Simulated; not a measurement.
C₂H₄FISi, SMILES FC1[SiH2]C1I, vertical energies of changing the electron count

Program: an electronic-structure code through its Python package.

Notebook, run cell by cell (the value of a cell's last expression is shown):

In [1]:
```python
import dft as az
from ase import Atoms
```

In [2]:
```python
def single_point(molecule, charge=0, unpaired=0):
    calc = (
        molecule.calculation()
        .basis(gaussian="def2-SVPD")
        .functional("PBE", dispersion="d4")
        .accuracy("medium")
    )
    if charge:
        calc = calc.charge(charge)
    if unpaired:
        calc = calc.spin("collinear", total=unpaired)
    return calc.run().report["free_energy_ev"]

atoms = Atoms(["F", "C", "Si", "C", "I", "H", "H", "H", "H"], positions=[
    (-1.4921, -1.1877, 0.9499),
    (-0.5407, -0.2, 0.7916),
    (0.9179, -0.6437, -0.1741),
    (-0.4114, 0.5367, -0.5085),
    (-0.0456, 2.5587, -0.5033),
    (-0.4023, 0.3417, 1.7264),
    (2.2458, 0.0867, 0.1041),
    (0.9524, -1.7433, -1.1477),
    (-1.1356, 0.2045, -1.2553),
])
system = az.Crystal.molecule_from_ase(atoms)
```

In [3]:
```python
# delta-SCF style differences, no relaxation
parent = single_point(system, 0, 0)
cation = single_point(system, 1, 1)
print(f"E(N)   = {parent:.5f} eV")
print(f"E(N-1) = {cation:.5f} eV  (1 unpaired)")
print(f"vertical ionisation energy {cation - parent:.3f} eV")
anion = single_point(system, -1, 1)
print(f"E(N+1) = {anion:.5f} eV  (1 unpaired)")
print(f"vertical electron affinity {parent - anion:.3f} eV" + ("" if anion < parent else " (unbound in this basis)"))
print(f"fundamental gap IP - EA = {cation + anion - 2 * parent:.3f} eV")
```
```text
E(N)   = -20817.14949 eV
E(N-1) = -20808.62437 eV  (1 unpaired)
vertical ionisation energy 8.525 eV
E(N+1) = -20817.10537 eV  (1 unpaired)
vertical electron affinity -0.044 eV (unbound in this basis)
fundamental gap IP - EA = 8.569 eV
```

At this unrelaxed geometry removing an electron costs 8.53 eV and an added one is unbound in this basis (by 0.04 eV).

Caveats:
- These settings explore the input space; basis and method may be short of convergence.
- The geometry is a force-field or estimated start, not a minimum of this method, and the basis set is short of its limit. All parts are taken at fixed geometry, without zero-point energy. At an unrelaxed start these energies can be a whole eV from those at the minimum, and a small affinity can change sign.
- def2 sets replace the cores of elements past krypton by effective core potentials.
- A negative electron affinity means that the anion is unbound here; its size hangs on the basis and tends to about zero as the basis grows, and so does its part in any gap built on it.
- It ran for 44 s on 1 thread of Arm Neoverse V1, on a shared host, peak memory 0.4 GiB.

(Lines on the test bed's own set-up are left out of the output.)
